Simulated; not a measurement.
**Exchange and kinetic functionals tested on atomic densities: No²⁺, Rh⁴⁺, Mo⁺, Re, Cd, Pu²⁶⁺**

Aim: take each self-consistent density and evaluate many functionals on it, against the exact exchange and kinetic energies of the same orbitals. Every spin shell is full or empty, so the densities are truly spherical.

Method: non-relativistic Kohn-Sham, PBE, spin-polarised, spherical densities, point nucleus; open shells are filled with parallel spins first. Code: a radial shooting solver on a logarithmic mesh, Libxc functionals.

### 1 What is computed

- species: No²⁺ ([Rn] 5f14), Rh⁴⁺ ([Kr] 4d5), Mo⁺ ([Kr] 4d5), Re ([Xe] 4f14 5d5 6s2), Cd ([Kr] 4d10 5s2), Pu²⁶⁺ ([Xe] 4f14)

In the logs a row gives level, spin channel, occupation and eigenvalue; Etot, Ekin, Encl (electron-nucleus), Eh (Hartree) and Exc are energies, all in hartree; err is the last residual, it the number of iterations.

### 2 No²⁺, [Rn] 5f14

Input:

```text
Z 102
configuration [Rn] 5f14
relativity non-relativistic
functional pbe,pbe
spin polarised
nucleus point
```

Log:

```text
1s      1   1.0000       -4574.25132939
2s      1   1.0000        -810.15874717
2p      1   3.0000        -786.60607418
3s      1   1.0000        -211.13006685
3p      1   3.0000        -199.33613138
3d      1   5.0000        -177.29586464
4s      1   1.0000         -56.14994721
4p      1   3.0000         -50.50094501
4d      1   5.0000         -39.91283915
4f      1   7.0000         -25.07722634
5s      1   1.0000         -12.49510793
5p      1   3.0000         -10.16454824
5d      1   5.0000          -6.00973511
5f      1   7.0000          -1.06097675
6s      1   1.0000          -1.96459720
6p      1   3.0000          -1.34140824
1s      2   1.0000       -4574.25132939
2s      2   1.0000        -810.15874717
2p      2   3.0000        -786.60607418
3s      2   1.0000        -211.13006685
3p      2   3.0000        -199.33613138
3d      2   5.0000        -177.29586464
4s      2   1.0000         -56.14994721
4p      2   3.0000         -50.50094501
4d      2   5.0000         -39.91283915
4f      2   7.0000         -25.07722634
5s      2   1.0000         -12.49510793
5p      2   3.0000         -10.16454824
5d      2   5.0000          -6.00973511
5f      2   7.0000          -1.06097675
6s      2   1.0000          -1.96459720
6p      2   3.0000          -1.34140824
Etot -32793.99207189285
Ekin 32788.040506979625
Encl -77803.10176570364
Eh 12737.653457915168
Exc -516.5842710839984
err 1.5853590761850105e-08
it 14
```

Highest occupied level: 5f at -28.871 eV. Exact exchange of these orbitals: -511.509 hartree.

From the orbitals of this run (lengths in bohr):

```csv
level,occupation,energy (eV),<r>,outermost maximum (interpolated),90 % within,nodes
4d,10,-1086.1,0.3100,0.289,0.455,1
4f,14,-682.39,0.2905,0.240,0.443,0
5s,2,-340.01,0.6426,0.614,0.904,4
5p,6,-276.59,0.6641,0.628,0.942,3
5d,10,-163.53,0.7213,0.660,1.04,2
6s,2,-53.459,1.482,1.33,2.12,5
6p,6,-36.502,1.676,1.46,2.43,4
5f,14,-28.871,0.9691,0.756,1.53,1
```

Radial density 4πr²ρ:

```csv
r (bohr),4πr²ρ (e/bohr)
0.000568,2.771
0.000888,6.359
0.00138,13.87
0.00216,28.99
0.00335,54.84
0.00521,90.96
0.00815,124.6
0.0127,132.0
0.0198,124.6
0.0307,159.7
0.0477,193.0
0.0747,168.3
0.116,192.7
0.180,137.2
0.282,144.6
0.438,57.44
0.685,55.03
1.06,22.62
1.65,8.919
2.59,1.364
4.01,0.03794
```

### 3 Rh⁴⁺, [Kr] 4d5

Input:

```text
Z 45
configuration [Kr] 4d5
relativity non-relativistic
functional pbe,pbe
spin polarised
nucleus point
```

Log:

```text
1s      1   1.0000        -824.16309731
2s      1   1.0000        -118.95077628
2p      1   3.0000        -110.41834175
3s      1   1.0000         -22.80617223
3p      1   3.0000         -19.43141404
3d      1   5.0000         -13.21874900
4s      1   1.0000          -4.81952746
4p      1   3.0000          -3.77542815
4d      1   5.0000          -2.09204100
1s      2   1.0000        -824.16339080
2s      2   1.0000        -118.91328493
2p      2   3.0000        -110.39090822
3s      2   1.0000         -22.78865484
3p      2   3.0000         -19.41079756
3d      2   5.0000         -13.18600183
4s      2   1.0000          -4.65605730
4p      2   3.0000          -3.60785037
4d      2   0.0000          -1.92627881
Etot -4683.871763524625
Ekin 4681.930047539216
Encl -11071.548442965268
Eh 1839.8820360302443
Exc -134.13540412881704
err 2.2524243414255815e-09
it 14
```

Highest occupied level: 4d up at -56.927 eV. Exact exchange of these orbitals: -132.618 hartree.

### 4 Mo⁺, [Kr] 4d5

Input: that of step 3 with these lines changed.

```diff
@@ -1,2 +1,2 @@
-Z 45
+Z 42
 configuration [Kr] 4d5
```

Log:

```text
1s      1   1.0000        -710.40991008
2s      1   1.0000         -98.83585244
2p      1   3.0000         -91.04912138
3s      1   1.0000         -16.94340694
3p      1   3.0000         -13.95222688
3d      1   5.0000          -8.47440394
4s      1   1.0000          -2.50732309
4p      1   3.0000          -1.66560673
4d      1   5.0000          -0.42559480
1s      2   1.0000        -710.41050971
2s      2   1.0000         -98.81650840
2p      2   3.0000         -91.03521163
3s      2   1.0000         -16.93430316
3p      2   3.0000         -13.94153252
3d      2   5.0000          -8.45726011
4s      2   1.0000          -2.40122727
4p      2   3.0000          -1.55056637
4d      2   0.0000          -0.30343044
Etot -3976.873962326311
Ekin 3975.0185375116016
Encl -9460.737799102191
Eh 1630.1065098080321
Exc -121.26121054375349
err 1.3287228194754543e-09
it 15
```

The top filled level is 4d up, -11.581 eV. Exact exchange of these orbitals: -119.696 hartree.

### 5 Re, [Xe] 4f14 5d5 6s2

Input:

```text
Z 75
configuration [Xe] 4f14 5d5 6s2
relativity non-relativistic
functional pbe,pbe
spin polarised
nucleus point
```

Log:

```text
1s      1   1.0000       -2409.43152731
2s      1   1.0000        -397.30541959
2p      1   3.0000        -381.06790898
3s      1   1.0000         -91.18877073
3p      1   3.0000         -83.63782845
3d      1   5.0000         -69.56172818
4s      1   1.0000         -18.48241971
4p      1   3.0000         -15.30645136
4d      1   5.0000          -9.50948299
4f      1   7.0000          -1.90531904
5s      1   1.0000          -2.59084660
5p      1   3.0000          -1.66015790
5d      1   5.0000          -0.29265424
6s      1   1.0000          -0.19720599
1s      2   1.0000       -2409.43164744
2s      2   1.0000        -397.29525418
2p      2   3.0000        -381.06027265
3s      2   1.0000         -91.18548725
3p      2   3.0000         -83.63435388
3d      2   5.0000         -69.55528739
4s      2   1.0000         -18.47498547
4p      2   3.0000         -15.29854828
4d      2   5.0000          -9.49973560
4f      2   7.0000          -1.88850703
5s      2   1.0000          -2.49582499
5p      2   3.0000          -1.55324285
5d      2   0.0000          -0.18030876
6s      2   1.0000          -0.15100210
Etot -15788.218058165214
Ekin 15784.177400849563
Encl -37597.747129193
Eh 6339.019432315613
Exc -313.66776213739206
err 1.5608170252494356e-09
it 15
```

Highest occupied level: 6s down at -4.109 eV. Exact exchange of these orbitals: -309.923 hartree.

### 6 Cd, [Kr] 4d10 5s2

Input:

```text
Z 48
configuration [Kr] 4d10 5s2
relativity non-relativistic
functional pbe,pbe
spin polarised
nucleus point
```

Log:

```text
1s      1   1.0000        -942.58071447
2s      1   1.0000        -136.95621206
2p      1   3.0000        -127.67589654
3s      1   1.0000         -25.41807654
3p      1   3.0000         -21.64847681
3d      1   5.0000         -14.67338367
4s      1   1.0000          -3.60125946
4p      1   3.0000          -2.39505122
4d      1   5.0000          -0.46449632
5s      1   1.0000          -0.19398978
1s      2   1.0000        -942.58071447
2s      2   1.0000        -136.95621206
2p      2   3.0000        -127.67589654
3s      2   1.0000         -25.41807654
3p      2   3.0000         -21.64847681
3d      2   5.0000         -14.67338367
4s      2   1.0000          -3.60125946
4p      2   3.0000          -2.39505122
4d      2   5.0000          -0.46449632
5s      2   1.0000          -0.19398978
Etot -5467.051582940007
Ekin 5464.791218815621
Encl -13014.990822990087
Eh 2233.8813899825477
Exc -150.733368748089
err 2.4619153025985807e-09
it 14
```

The top filled level is 5s, -5.279 eV. Exact exchange of these orbitals: -148.776 hartree.

### 7 Pu²⁶⁺, [Xe] 4f14

Input:

```text
Z 94
configuration [Xe] 4f14
relativity non-relativistic
functional pbe,pbe
spin polarised
nucleus point
```

Log:

```text
1s      1   1.0000       -3885.19972451
2s      1   1.0000        -697.10794850
2p      1   3.0000        -675.77798894
3s      1   1.0000        -194.78775955
3p      1   3.0000        -184.32311372
3d      1   5.0000        -164.81218596
4s      1   1.0000         -66.91480079
4p      1   3.0000         -62.03458048
4d      1   5.0000         -52.94105212
4f      1   7.0000         -40.33826391
5s      1   1.0000         -30.83324306
5p      1   3.0000         -28.74615064
1s      2   1.0000       -3885.19972451
2s      2   1.0000        -697.10794850
2p      2   3.0000        -675.77798894
3s      2   1.0000        -194.78775955
3p      2   3.0000        -184.32311372
3d      2   5.0000        -164.81218596
4s      2   1.0000         -66.91480079
4p      2   3.0000         -62.03458048
4d      2   5.0000         -52.94105212
4f      2   7.0000         -40.33826391
5s      2   1.0000         -30.83324306
5p      2   3.0000         -28.74615064
Etot -26749.05929126575
Ekin 26744.86613962608
Encl -61753.797529833406
Eh 8684.081659108466
Exc -424.2095601668873
err 1.2777114652815147e-08
it 14
```

5p is the highest filled level (-782.22 eV). Exact exchange of these orbitals: -421.263 hartree.

### 8 What came out

```csv
error in magnitude (%),No²⁺,Rh⁴⁺,Mo⁺,Re,Cd,Pu²⁶⁺
"exchange, LDA",-3.36,-5.15,-5.21,-3.81,-4.89,-3.74
"exchange, B88",+0.09,-0.02,+0.04,+0.18,+0.06,+0.03
"exchange, PBE",-0.29,-0.48,-0.43,-0.24,-0.39,-0.37
"exchange, RPBE",-0.20,-0.26,-0.20,-0.11,-0.19,-0.25
"exchange, PW91",+0.07,-0.06,+0.00,+0.16,+0.03,+0.00
"exchange, OPTX",+2.22,+1.08,+1.05,+1.92,+1.22,+1.99
"exchange, WC",-0.52,-0.96,-0.92,-0.53,-0.84,-0.65
"exchange, SOGGA",-1.59,-2.43,-2.42,-1.75,-2.27,-1.79
"exchange, APBE",+0.23,+0.29,+0.36,+0.37,+0.36,+0.20
"kinetic, Thomas-Fermi",-4.26,-5.45,-5.57,-4.75,-5.35,-4.41
"kinetic, von Weizsacker",-67.39,-56.89,-55.95,-63.79,-57.89,-66.05
"kinetic, TF + vW/5",+2.27,+3.17,+3.24,+2.49,+3.07,+2.38
"kinetic, LC94",+0.04,+0.08,+0.08,-0.01,+0.08,+0.04
"kinetic, revAPBEK",+0.18,+0.33,+0.34,+0.16,+0.32,+0.19
"kinetic, Thakkar",-0.84,-0.52,-0.50,-0.79,-0.55,-0.80
"kinetic, Pearson",-0.76,-0.94,-0.97,-0.89,-0.92,-0.79
"kinetic, LKT",+14.53,+20.05,+20.55,+16.29,+19.49,+15.22
"kinetic, Ernzerhof",-0.45,-0.36,-0.37,-0.51,-0.39,-0.44
```

**Reading.** Negative means that the magnitude is too small. For exchange the mean absolute error is least for PW91 (0.06 %) and largest for LDA (4.36 %). Among the orbital-free kinetic functionals LC94 (0.06 %) does best and von Weizsacker (61.33 %) worst. The functionals are evaluated on one density each, not self-consistently.

Run times: 6 timed runs behind this took 0.29 to 0.5 s of wall time each (median 0.33 s), on one thread (processor not recorded).
